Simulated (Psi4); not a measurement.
# KI (Potassium Iodide) at HF/3-21G

Aim: the vertical singlet–triplet gap of KI (Potassium Iodide) at HF/3-21G, from 2 runs. 

Program for the calculation: Psi4 1.11.

1 further run of the same task is left out (set aside as unsound or not needed). Runs told in other sessions of the task aren't counted.

### 1 The structure to begin with

KI: 2 atoms, total charge 0, spin state singlet. SMILES: `[K][I]`. Geometry: the measured bond length.

Bond lengths: K1–I2 3.048 Å.

### 2 Energy and forces at HF/3-21G

Input file calc.inp:

```
memory 1600 mb

molecule system {
  0 1
  K      0.000000     0.000000     0.000000
  I      0.000000     0.000000     3.047844
  symmetry c1
  no_reorient
  no_com
}

set globals {
  reference rhf
  puream true
  e_convergence 1e-09
  d_convergence 1e-08
  scf_type pk
}

E, wfn = gradient('scf/3-21G', return_wfn=True)
```

Run with:

```bash
psi4 calc.inp calc.out -n 1
```

calc.out:

```text
[...]
  Running in c1 symmetry.
[...]
  Nuclear repulsion =  174.838820866386214
[...]
  Multiplicity = 1
[...]
  Nalpha       = 36
  Nbeta        = 36
[...]
    Number of basis functions: 48
[...]
   @RHF iter   1: -7483.46079006735363   -1.47145e+00   6.46138e-03 ADIIS/DIIS
[...]
   @RHF iter   9: -7483.54372806864558    2.72848e-12   1.86416e-09 DIIS
[...]
    Orbital Energies [Eh]
    ---------------------
    Doubly Occupied:
       1A   -1169.873757     2A   -179.916197     3A   -168.158171
       4A   -168.157970     5A   -168.157970     6A   -132.649846
       7A    -37.688395     8A    -32.577964     9A    -32.577430
      10A    -32.577430    11A    -24.028363    12A    -24.028228
      13A    -24.028228    14A    -24.027834    15A    -24.027834
      16A    -14.448464    17A    -11.464177    18A    -11.464177
      19A    -11.463972    20A     -7.119326    21A     -5.247361
      22A     -5.244651    23A     -5.244651    24A     -2.289363
      25A     -2.288316    26A     -2.288316    27A     -2.285754
      28A     -2.285754    29A     -1.779307    30A     -0.984639
      31A     -0.983606    32A     -0.983606    33A     -0.717219
      34A     -0.282571    35A     -0.272577    36A     -0.272577
[...]
  @RHF Final Energy: -7483.54372806864558
   => Energetics <=
    Nuclear Repulsion Energy =            174.8388208663862144
    One-Electron Energy =              -10652.9930931031776709
    Two-Electron Energy =                2994.6105441681461343
    Total Energy =                      -7483.5437280686455779
[...]
 Multipole Moments:
 ------------------------------------------------------------------------------------
     Multipole            Electronic (a.u.)      Nuclear  (a.u.)        Total (a.u.)
 ------------------------------------------------------------------------------------
 L = 1.  Multiply by 2.5417464519 to convert [e a0] to [Debye]
 Dipole X            :         -0.0000000            0.0000000           -0.0000000
 Dipole Y            :          0.0000000            0.0000000            0.0000000
 Dipole Z            :       -310.3096023          305.2582930           -5.0513093
 Magnitude           :                                                    5.0513093
[...]
  -Total Gradient:
     Atom            X                  Y                   Z
    ------   -----------------  -----------------  -----------------
       1        0.000000000000    -0.000000000000     0.018101146113
       2       -0.000000000000     0.000000000000    -0.018101142658
[...]
```

Wall time 4.5 s (1 thread of Intel Xeon Platinum 8259CL at 2.50GHz (Skylake/Cascade Lake), shared host); peak memory 0.2 GiB.

### 3 The triplet: the energy at UHF/3-21G

Input file input.dat:

```
memory 1600 MB

molecule system {
  0 3
  K      0.000000     0.000000     0.000000
  I      0.000000     0.000000     3.047844
  symmetry c1
  no_reorient
  no_com
}

set {
  basis 3-21G
  reference uhf
  puream true
  e_convergence 1e-09
  d_convergence 1e-08
  scf_type pk
  maxiter 100
}

E, wfn = energy("scf", return_wfn=True)
oeprop(wfn, "LOWDIN_CHARGES", "QUADRUPOLE", "MAYER_INDICES")
print_variables()
```

Run with:

```bash
psi4 input.dat output.dat -n 1
```

output.dat:

```text
[...]
  Running in c1 symmetry.
[...]
  Nuclear repulsion =  174.838820866386214
[...]
  Multiplicity = 3
[...]
  Nalpha       = 37
  Nbeta        = 35
[...]
    Number of basis functions: 48
[...]
   @UHF iter   1: -7483.41800725460507   -1.42867e+00   3.34429e-03 ADIIS/DIIS
[...]
   @UHF iter  10: -7483.43382518976614   -1.81899e-12   3.06676e-09 DIIS
[...]
   @S^2 Observed:                2.000326193E+00
[...]
    Orbital Energies [Eh]
    ---------------------
    Alpha Occupied:
       1A   -1170.059005     2A   -180.101075     3A   -168.345658
       4A   -168.342178     5A   -168.342000     6A   -132.612942
       7A    -37.873666     8A    -32.769066     9A    -32.760477
      10A    -32.760184    11A    -24.216536    12A    -24.214711
      13A    -24.214578    14A    -24.208971    15A    -24.208969
      16A    -14.413210    17A    -11.428081    18A    -11.427931
      19A    -11.427864    20A     -7.307311    21A     -5.447980
      22A     -5.426941    23A     -5.425046    24A     -2.486154
      25A     -2.480892    26A     -2.479295    27A     -2.462348
      28A     -2.462254    29A     -1.748815    30A     -0.964330
      31A     -0.950500    32A     -0.949835    33A     -0.906329
      34A     -0.483241    35A     -0.443928    36A     -0.434942
[...]
  @UHF Final Energy: -7483.43382518976614
   => Energetics <=
    Nuclear Repulsion Energy =            174.8388208663862144
    One-Electron Energy =              -10643.9842875987251318
    Two-Electron Energy =                2985.7116415425730338
    Total Energy =                      -7483.4338251897661394
  UHF NO Occupations:
  HONO-2 :   35  A 1.9999333
  HONO-1 :   36  A 1.0000000
  HONO-0 :   37  A 1.0000000
  LUNO+0 :   38  A 0.0000667
  LUNO+1 :   39  A 0.0000344
[...]
 Multipole Moments:
 ------------------------------------------------------------------------------------
     Multipole            Electronic (a.u.)      Nuclear  (a.u.)        Total (a.u.)
 ------------------------------------------------------------------------------------
 L = 1.  Multiply by 2.5417464519 to convert [e a0] to [Debye]
 Dipole X            :         -0.0000000            0.0000000           -0.0000000
 Dipole Y            :          0.0000000            0.0000000            0.0000000
 Dipole Z            :       -303.7360609          305.2582930            1.5222320
 Magnitude           :                                                    1.5222320
 L = 2.  Multiply by 1.3450342976 to convert [e a0^2] to [Debye ang]
 Quadrupole XX       :        -39.9515321            0.0000000          -39.9515321
 Quadrupole XY       :         -1.2973025            0.0000000           -1.2973025
[...]
```

Run time: 2.4 s. Hardware: 1 thread of Intel Xeon Platinum 8259CL at 2.50GHz (Skylake/Cascade Lake), shared host; peak memory 0.2 GiB.

### 4 Outcome

At HF/3-21G:

| quantity | value |
| --- | --- |
| singlet: total energy | -7483.54373 Eh |
| singlet: dipole moment | 12.84 D |
| singlet: HOMO energy | -7.42 eV |
| singlet: LUMO energy | -0.57 eV |
| singlet: HOMO–LUMO gap | 6.85 eV |
| singlet: largest force on an atom | 0.931 eV/Å |
| triplet: total energy | -7483.43383 Eh |
| triplet: dipole moment | 3.87 D |
| triplet: HOMO energy (highest over α and β) | -3.65 eV |
| triplet: LUMO energy (lowest over α and β) | -2.60 eV |
| triplet: ⟨S²⟩ | 2.000 |
| vertical energy of the triplet above the singlet | 2.991 eV |

What this shows: At this shape the triplet lies 2.99 eV (289 kJ/mol) above the singlet. The largest force (singlet) is 0.93 eV/Å: the shape isn't a stationary point for this species at this level. Relativity is left out (singlet) although the molecule holds a heavy atom. Relativity is left out (triplet) although the molecule holds a heavy atom.
